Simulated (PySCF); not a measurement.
# IF: spin, charge, geometry and surroundings, part 3 of 4

PySCF 2.14.0; each run moves one setting of the base script, with the edits that it forces. The steps go on from the part before.

### 5 Bond 1.867 Å

Edit 3 changes bond length: 1.925 Å → 1.867 Å.

Input file input.py:

```python
from pyscf import gto, scf
from pyscf.geomopt.geometric_solver import optimize

mol = gto.M(
    atom='I 0 0 0; F 0 0 1.867',
    basis='def2-svpd',
    ecp={'I': 'def2-svpd'},
    charge=0,
    spin=0,
    verbose=4,
)
mf = scf.RHF(mol)
mf.kernel()
mol_eq = optimize(mf, maxsteps=30)
print('optimised geometry (angstrom)')
print(mol_eq.tostring('raw'))
print('orbital energies (hartree):', mf.mo_energy[..., max(0, mol.nelec[1]-3):mol.nelec[0]+3].round(4))
```

Run with:

```
$ OMP_NUM_THREADS=1 python input.py
```

What it wrote:

```text
[... 6 set-up lines left out, the same as in an earlier log ...]
[INPUT] spin (= nelec alpha-beta = 2S) = 0
[... 4 set-up lines left out, the same as in an earlier log ...]
[INPUT]  2 F      0.000000000000   0.000000000000   1.867000000000 AA    0.000000000000   0.000000000000   3.528118674563 Bohr   0.0
[... 1 set-up line left out, the same as in an earlier log ...]
nuclear repulsion = 63.7733650010712
[... 6 set-up lines left out, the same as in an earlier log ...]
******** <class 'pyscf.scf.hf.RHF'> ********
method = RHF
[... 13 set-up lines left out, the same as in an earlier log ...]
Initial guess from minao.
init E= -363.66701229561
  HOMO = -1.08133058289269  LUMO = -0.898181517875322  gap/eV = 4.98374
cycle= 1 E= -395.156457712585  delta_E= -31.5  |g|= 2.13  |ddm|= 7.77
  HOMO = -0.168492997195384  LUMO = 0.0520681876214262  gap/eV = 6.00178
cycle= 2 E= -395.832884252925  delta_E= -0.676  |g|= 0.949  |ddm|= 4.57
  HOMO = -0.377755956546505  LUMO = 0.010524228770727  gap/eV = 10.56564
cycle= 3 E= -395.957079670421  delta_E= -0.124  |g|= 0.184  |ddm|= 0.894
  HOMO = -0.3990961757468  LUMO = -0.00345604571879932  gap/eV = 10.76592
cycle= 4 E= -395.964067498138  delta_E= -0.00699  |g|= 0.0744  |ddm|= 0.165
  HOMO = -0.400791993395374  LUMO = 0.000509234686276727  gap/eV = 10.91996
cycle= 5 E= -395.965349436337  delta_E= -0.00128  |g|= 0.0181  |ddm|= 0.0551
  HOMO = -0.401995000474572  LUMO = 0.000485995410731022  gap/eV = 10.95207
cycle= 6 E= -395.965642723155  delta_E= -0.000293  |g|= 0.00332  |ddm|= 0.0483
  HOMO = -0.402036633031508  LUMO = 0.000186497633265503  gap/eV = 10.94505
cycle= 7 E= -395.965650362774  delta_E= -7.64e-06  |g|= 0.000501  |ddm|= 0.00825
  HOMO = -0.402108784872746  LUMO = 0.000142470709352693  gap/eV = 10.94581
cycle= 8 E= -395.9656504766  delta_E= -1.14e-07  |g|= 6.66e-05  |ddm|= 0.00119
  HOMO = -0.402119929815055  LUMO = 0.00013186906187812  gap/eV = 10.94583
cycle= 9 E= -395.965650478332  delta_E= -1.73e-09  |g|= 7.65e-06  |ddm|= 0.000159
  HOMO = -0.402118976012528  LUMO = 0.000131684337684845  gap/eV = 10.94580
cycle= 10 E= -395.96565047835  delta_E= -1.78e-11  |g|= 9.97e-07  |ddm|= 1.19e-05
  HOMO = -0.402119015194565  LUMO = 0.000131705463982001  gap/eV = 10.94580
Extra cycle  E= -395.965650478351  delta_E= -1.19e-12  |g|= 3.98e-07  |ddm|= 1.89e-06
converged SCF energy = -395.965650478351
Create scanner for <class 'pyscf.grad.rhf.Gradients'>
Create scanner for <class 'pyscf.scf.hf.RHF'>
input.py

Current date and time:

#|     Arguments passed to driver run_optimizer():      |#
logIni                    <dir>
maxiter                   30
----------------------------------------------------------
Custom engine selected.
Bonds will be generated from interatomic distances less than 1.20 times sum of covalent radii
6 internal coordinates being used (instead of 6 Cartesians)
Internal coordinate system (atoms numbered from 1):
Distance 1-2
Translation-X 1-2
Translation-Y 1-2
Translation-Z 1-2
Rotation-A 1-2
Rotation-B 1-2
Rotation-C 1-2
> ===== Optimization Info: ====
> Job type: Energy minimization
> Maximum number of optimization cycles: 30
> Initial / maximum trust radius (Angstrom): 0.100 / 0.300
> Convergence Criteria:
> Will converge when all 5 criteria are reached:
>  |Delta-E| < 1.00e-06
>  RMS-Grad  < 3.00e-04
>  Max-Grad  < 4.50e-04
>  RMS-Disp  < 1.20e-03
>  Max-Disp  < 1.80e-03
> === End Optimization Info ===

Geometry optimization cycle 1
Cartesian coordinates (Angstrom)
 Atom        New coordinates             dX        dY        dZ
   I   0.000000   0.000000   0.000000    0.000000  0.000000  0.000000
   F   0.000000   0.000000   1.867000    0.000000  0.000000  0.000000

WARN: Mole.unit (angstrom) is changed to Bohr

New geometry
   1 I      0.000000000000   0.000000000000   0.000000000000 AA    0.000000000000   0.000000000000   0.000000000000 Bohr
   2 F      0.000000000000   0.000000000000   1.867000000000 AA    0.000000000000   0.000000000000   3.528118674563 Bohr

******** <class 'pyscf.scf.hf.RHF_Scanner'> ********
method = RHF_Scanner
initial guess = minao
damping factor = 0
level_shift factor = 0
DIIS = <class 'pyscf.scf.diis.CDIIS'>
diis_start_cycle = 1
diis_space = 8
diis_damp = 0
SCF conv_tol = 1e-09
SCF conv_tol_grad = None
SCF max_cycles = 50
direct_scf = True
direct_scf_tol = 1e-13
Set gradient conv threshold to 3.16228e-05
init E= -395.965650478351
  HOMO = -0.402118984893477  LUMO = 0.000131724649747866  gap/eV = 10.94580
cycle= 1 E= -395.96565047835  delta_E= 1.14e-12  |g|= 2.45e-07  |ddm|= 6.66e-07
  HOMO = -0.402118989450887  LUMO = 0.000131735168192648  gap/eV = 10.94580
Extra cycle  E= -395.96565047835  delta_E= 1.14e-13  |g|= 1.68e-07  |ddm|= 2.61e-07
converged SCF energy = -395.96565047835

******** <class 'pyscf.grad.rhf.Gradients_Scanner'> for <class 'pyscf.scf.hf.RHF_Scanner'> ********
unit = Eh/Bohr
--------------- RHF_Scanner gradients ---------------
         x                y                z
0 I     0.0000000000    -0.0000000000     0.0297213087
1 F    -0.0000000000     0.0000000000    -0.0297213087
----------------------------------------------
cycle 1: E = -395.965650478  dE = -395.966  norm(grad) = 0.0420323
Step    0 : Gradient = 2.972e-02/2.972e-02 (rms/max) Energy = -395.9656504783
Hessian Eigenvalues: 5.00000e-02 5.00000e-02 5.00000e-02 ... 5.00000e-02 5.00000e-02 2.14773e-01

Geometry optimization cycle 2
Cartesian coordinates (Angstrom)
 Atom        New coordinates             dX        dY        dZ
   I  -0.000000   0.000000  -0.036615   -0.000000  0.000000 -0.036615
   F   0.000000  -0.000000   1.903615    0.000000 -0.000000  0.036615
New geometry
   1 I     -0.000000000000   0.000000000000  -0.036615067183 AA   -0.000000000000   0.000000000000  -0.069192449008 Bohr
   2 F      0.000000000000  -0.000000000000   1.903615067183 AA    0.000000000000  -0.000000000000   3.597311123570 Bohr

******** <class 'pyscf.scf.hf.RHF_Scanner'> ********
method = RHF_Scanner
initial guess = minao
damping factor = 0
level_shift factor = 0
DIIS = <class 'pyscf.scf.diis.CDIIS'>
diis_start_cycle = 1
diis_space = 8
diis_damp = 0
SCF conv_tol = 1e-09
SCF conv_tol_grad = None
SCF max_cycles = 50
direct_scf = True
direct_scf_tol = 1e-13
Set gradient conv threshold to 3.16228e-05
init E= -395.963604787817
  HOMO = -0.405187705173658  LUMO = -0.00798162349639853  gap/eV = 10.80853
cycle= 1 E= -395.966496627712  delta_E= -0.00289  |g|= 0.0224  |ddm|= 0.104
  HOMO = -0.409093695842323  LUMO = -0.014357651220493  gap/eV = 10.74131
cycle= 2 E= -395.966589294345  delta_E= -9.27e-05  |g|= 0.00844  |ddm|= 0.0295
  HOMO = -0.408592081146525  LUMO = -0.0134812537260807  gap/eV = 10.75151
cycle= 3 E= -395.966603583632  delta_E= -1.43e-05  |g|= 0.00346  |ddm|= 0.007
  HOMO = -0.408293876499182  LUMO = -0.0133638506517535  gap/eV = 10.74659
cycle= 4 E= -395.966606291646  delta_E= -2.71e-06  |g|= 0.000869  |ddm|= 0.00301
  HOMO = -0.408248605123258  LUMO = -0.0133445690547163  gap/eV = 10.74589
cycle= 5 E= -395.966606863144  delta_E= -5.71e-07  |g|= 0.000262  |ddm|= 0.00178
  HOMO = -0.408256481172485  LUMO = -0.0133499204982392  gap/eV = 10.74595
cycle= 6 E= -395.966606925405  delta_E= -6.23e-08  |g|= 5.75e-05  |ddm|= 0.000642
  HOMO = -0.408242195220891  LUMO = -0.0133391312177693  gap/eV = 10.74586
cycle= 7 E= -395.966606928142  delta_E= -2.74e-09  |g|= 1.24e-05  |ddm|= 0.00017
  HOMO = -0.408244087226612  LUMO = -0.013340326698362  gap/eV = 10.74588
cycle= 8 E= -395.966606928209  delta_E= -6.72e-11  |g|= 1.96e-06  |ddm|= 2.45e-05
  HOMO = -0.408243909159683  LUMO = -0.0133402345864297  gap/eV = 10.74588
Extra cycle  E= -395.966606928212  delta_E= -2.9e-12  |g|= 6.8e-07  |ddm|= 4.04e-06
converged SCF energy = -395.966606928212

******** <class 'pyscf.grad.rhf.Gradients_Scanner'> for <class 'pyscf.scf.hf.RHF_Scanner'> ********
unit = Eh/Bohr
--------------- RHF_Scanner gradients ---------------
         x                y                z
0 I    -0.0000000000    -0.0000000000    -0.0133773046
1 F     0.0000000000     0.0000000000     0.0133773046
----------------------------------------------
cycle 2: E = -395.966606928  dE = -0.00095645  norm(grad) = 0.0189184
Step    1 : Displace = 3.662e-02/3.662e-02 (rms/max) Trust = 1.000e-01 (=) Grad = 1.338e-02/1.338e-02 (rms/max) E (change) = -395.9666069282 (-9.564e-04) Quality = 0.465
Hessian Eigenvalues: 5.00000e-02 5.00000e-02 5.00000e-02 ... 5.00000e-02 5.00000e-02 3.11440e-01

Geometry optimization cycle 3
Cartesian coordinates (Angstrom)
 Atom        New coordinates             dX        dY        dZ
   I  -0.000000   0.000000  -0.025250    0.000000  0.000000  0.011365
   F   0.000000  -0.000000   1.892250   -0.000000 -0.000000 -0.011365
New geometry
   1 I     -0.000000000000   0.000000000000  -0.025250179330 AA   -0.000000000000   0.000000000000  -0.047715923530 Bohr
   2 F      0.000000000000  -0.000000000000   1.892250179330 AA    0.000000000000  -0.000000000000   3.575834598092 Bohr

******** <class 'pyscf.scf.hf.RHF_Scanner'> ********
method = RHF_Scanner
initial guess = minao
damping factor = 0
level_shift factor = 0
DIIS = <class 'pyscf.scf.diis.CDIIS'>
diis_start_cycle = 1
diis_space = 8
diis_damp = 0
SCF conv_tol = 1e-09
SCF conv_tol_grad = None
SCF max_cycles = 50
direct_scf = True
direct_scf_tol = 1e-13
Set gradient conv threshold to 3.16228e-05
init E= -395.969986197024
  HOMO = -0.40691679288776  LUMO = -0.0103219598712876  gap/eV = 10.79190
cycle= 1 E= -395.966923323973  delta_E= 0.00306  |g|= 0.00648  |ddm|= 0.0304
  HOMO = -0.406196067481361  LUMO = -0.00884801028550442  gap/eV = 10.81239
cycle= 2 E= -395.966931763873  delta_E= -8.44e-06  |g|= 0.0021  |ddm|= 0.00847
  HOMO = -0.406297623357721  LUMO = -0.00904796722372225  gap/eV = 10.80971
cycle= 3 E= -395.966932763461  delta_E= -1e-06  |g|= 0.000933  |ddm|= 0.00192
  HOMO = -0.40636642172462  LUMO = -0.00906724049777452  gap/eV = 10.81106
cycle= 4 E= -395.966932967894  delta_E= -2.04e-07  |g|= 0.000257  |ddm|= 0.000844
  HOMO = -0.406381249480845  LUMO = -0.00907489416606921  gap/eV = 10.81126
cycle= 5 E= -395.966933015599  delta_E= -4.77e-08  |g|= 7.55e-05  |ddm|= 0.00051
  HOMO = -0.406377840463217  LUMO = -0.00907315835600997  gap/eV = 10.81121
cycle= 6 E= -395.966933020625  delta_E= -5.03e-09  |g|= 1.71e-05  |ddm|= 0.000182
  HOMO = -0.406382204063504  LUMO = -0.00907633701789834  gap/eV = 10.81124
cycle= 7 E= -395.966933020841  delta_E= -2.16e-10  |g|= 4.07e-06  |ddm|= 4.64e-05
  HOMO = -0.406381593452462  LUMO = -0.0090759126978881  gap/eV = 10.81124
Extra cycle  E= -395.966933020848  delta_E= -6.88e-12  |g|= 1.49e-06  |ddm|= 6.94e-06
converged SCF energy = -395.966933020848

******** <class 'pyscf.grad.rhf.Gradients_Scanner'> for <class 'pyscf.scf.hf.RHF_Scanner'> ********
unit = Eh/Bohr
--------------- RHF_Scanner gradients ---------------
         x                y                z
0 I    -0.0000000000     0.0000000000    -0.0015878725
1 F     0.0000000000    -0.0000000000     0.0015878725
----------------------------------------------
cycle 3: E = -395.966933021  dE = -0.000326093  norm(grad) = 0.00224559
Step    2 : Displace = 1.136e-02/1.136e-02 (rms/max) Trust = 1.000e-01 (=) Grad = 1.588e-03/1.588e-03 (rms/max) E (change) = -395.9669330208 (-3.261e-04) Quality = 1.135
Hessian Eigenvalues: 5.00000e-02 5.00000e-02 5.00000e-02 ... 5.00000e-02 5.00000e-02 2.74473e-01

Geometry optimization cycle 4
Cartesian coordinates (Angstrom)
 Atom        New coordinates             dX        dY        dZ
   I  -0.000000  -0.000000  -0.023719    0.000000 -0.000000  0.001531
   F   0.000000   0.000000   1.890719   -0.000000  0.000000 -0.001531
New geometry
   1 I     -0.000000000000  -0.000000000000  -0.023719486983 AA   -0.000000000000  -0.000000000000  -0.044823334214 Bohr
   2 F      0.000000000000   0.000000000000   1.890719486983 AA    0.000000000000   0.000000000000   3.572942008775 Bohr

******** <class 'pyscf.scf.hf.RHF_Scanner'> ********
method = RHF_Scanner
initial guess = minao
damping factor = 0
level_shift factor = 0
DIIS = <class 'pyscf.scf.diis.CDIIS'>
diis_start_cycle = 1
diis_space = 8
diis_damp = 0
SCF conv_tol = 1e-09
SCF conv_tol_grad = None
SCF max_cycles = 50
direct_scf = True
direct_scf_tol = 1e-13
Set gradient conv threshold to 3.16228e-05
init E= -395.967294169031
  HOMO = -0.406218584260173  LUMO = -0.00869308044057249  gap/eV = 10.81722
cycle= 1 E= -395.966937147878  delta_E= 0.000357  |g|= 0.000899  |ddm|= 0.00421
  HOMO = -0.4061001891545  LUMO = -0.0084724268717018  gap/eV = 10.82000
cycle= 2 E= -395.966937305112  delta_E= -1.57e-07  |g|= 0.000306  |ddm|= 0.00118
  HOMO = -0.406116293303953  LUMO = -0.00850231135068924  gap/eV = 10.81963
cycle= 3 E= -395.966937325362  delta_E= -2.03e-08  |g|= 0.000133  |ddm|= 0.000271
  HOMO = -0.406126374047781  LUMO = -0.00850556471666764  gap/eV = 10.81981
cycle= 4 E= -395.966937329442  delta_E= -4.08e-09  |g|= 3.52e-05  |ddm|= 0.000118
  HOMO = -0.406128353871744  LUMO = -0.00850649303798789  gap/eV = 10.81984
cycle= 5 E= -395.966937330351  delta_E= -9.09e-10  |g|= 1.03e-05  |ddm|= 7.12e-05
  HOMO = -0.406127975408807  LUMO = -0.00850623963211561  gap/eV = 10.81984
Extra cycle  E= -395.966937330423  delta_E= -7.22e-11  |g|= 5.13e-06  |ddm|= 1.49e-05
converged SCF energy = -395.966937330423

******** <class 'pyscf.grad.rhf.Gradients_Scanner'> for <class 'pyscf.scf.hf.RHF_Scanner'> ********
unit = Eh/Bohr
--------------- RHF_Scanner gradients ---------------
         x                y                z
0 I    -0.0000000000    -0.0000000000     0.0001025653
1 F     0.0000000000     0.0000000000    -0.0001025653
----------------------------------------------
cycle 4: E = -395.96693733  dE = -4.30957e-06  norm(grad) = 0.000145049
Step    3 : Displace = 1.531e-03/1.531e-03 (rms/max) Trust = 1.414e-01 (+) Grad = 1.026e-04/1.026e-04 (rms/max) E (change) = -395.9669373304 (-4.310e-06) Quality = 0.938
Hessian Eigenvalues: 5.00000e-02 5.00000e-02 5.00000e-02 ... 5.00000e-02 5.00000e-02 2.92201e-01

Geometry optimization cycle 5
Cartesian coordinates (Angstrom)
 Atom        New coordinates             dX        dY        dZ
   I   0.000000  -0.000000  -0.023812    0.000000  0.000000 -0.000093
   F  -0.000000   0.000000   1.890812   -0.000000 -0.000000  0.000093
New geometry
   1 I      0.000000000000  -0.000000000000  -0.023812359915 AA    0.000000000000  -0.000000000000  -0.044998838619 Bohr
   2 F     -0.000000000000   0.000000000000   1.890812359915 AA   -0.000000000000   0.000000000000   3.573117513182 Bohr

******** <class 'pyscf.scf.hf.RHF_Scanner'> ********
method = RHF_Scanner
initial guess = minao
damping factor = 0
level_shift factor = 0
DIIS = <class 'pyscf.scf.diis.CDIIS'>
diis_start_cycle = 1
diis_space = 8
diis_damp = 0
SCF conv_tol = 1e-09
SCF conv_tol_grad = None
SCF max_cycles = 50
direct_scf = True
direct_scf_tol = 1e-13
Set gradient conv threshold to 3.16228e-05
init E= -395.966916268898
  HOMO = -0.406137970288573  LUMO = -0.00852955888630902  gap/eV = 10.81948
cycle= 1 E= -395.966937347561  delta_E= -2.11e-05  |g|= 5.34e-05  |ddm|= 0.000255
  HOMO = -0.406145444205602  LUMO = -0.008543146358992  gap/eV = 10.81931
cycle= 2 E= -395.966937348113  delta_E= -5.52e-10  |g|= 1.79e-05  |ddm|= 7.1e-05
  HOMO = -0.406144218044499  LUMO = -0.00854090092542847  gap/eV = 10.81934
Extra cycle  E= -395.966937348164  delta_E= -5.15e-11  |g|= 1.25e-05  |ddm|= 1.98e-05
converged SCF energy = -395.966937348164

******** <class 'pyscf.grad.rhf.Gradients_Scanner'> for <class 'pyscf.scf.hf.RHF_Scanner'> ********
unit = Eh/Bohr
--------------- RHF_Scanner gradients ---------------
         x                y                z
0 I    -0.0000000000     0.0000000000    -0.0000009237
1 F     0.0000000000    -0.0000000000     0.0000009237
----------------------------------------------
cycle 5: E = -395.966937348  dE = -1.77412e-08  norm(grad) = 1.30633e-06
Step    4 : Displace = 9.287e-05/9.287e-05 (rms/max) Trust = 2.000e-01 (+) Grad = 9.237e-07/9.237e-07 (rms/max) E (change) = -395.9669373482 (-1.774e-08) Quality = 0.986
Hessian Eigenvalues: 5.00000e-02 5.00000e-02 5.00000e-02 ... 5.00000e-02 5.00000e-02 2.92201e-01
Converged! =D

    #| If this code has benefited your research, please support us by citing: |#
    #| Wang, L.-P.; Song, C.C. (2016) "Geometry optimization made simple with |#
    #| translation and rotation coordinates", J. Chem, Phys. 144, 214108.     |#
    #|                                     |#
optimised geometry (angstrom)
I           0.00000000       -0.00000000       -0.02381236
F          -0.00000000        0.00000000        1.89081236
orbital energies (hartree): [-6.453e-01 -4.021e-01 -4.021e-01  1.000e-04  8.420e-02  8.470e-02]
```

It took 7.9 s on 1 thread of Arm Neoverse V2, shared host.

This run: at the starting geometry E(SCF) = -395.965650 Eh (+0.0335 eV from the base), 10 cycles, optimised bond 1.915 Å in 5 steps; the optimisation lowers the energy by 0.035 eV.

Step by step:

| step | energy from step 1 (hartree) |
| --- | --- |
| 1 | 0.000000 |
| 2 | -0.000956 |
| 3 | -0.001283 |
| 4 | -0.001287 |
| 5 | -0.001287 |

The bond:

| bond | before (Å) | after (Å) | change (Å) |
| --- | --- | --- | --- |
| I1–F2 | 1.867 | 1.915 | +0.048 |

(Continued in part 4 of 4.)
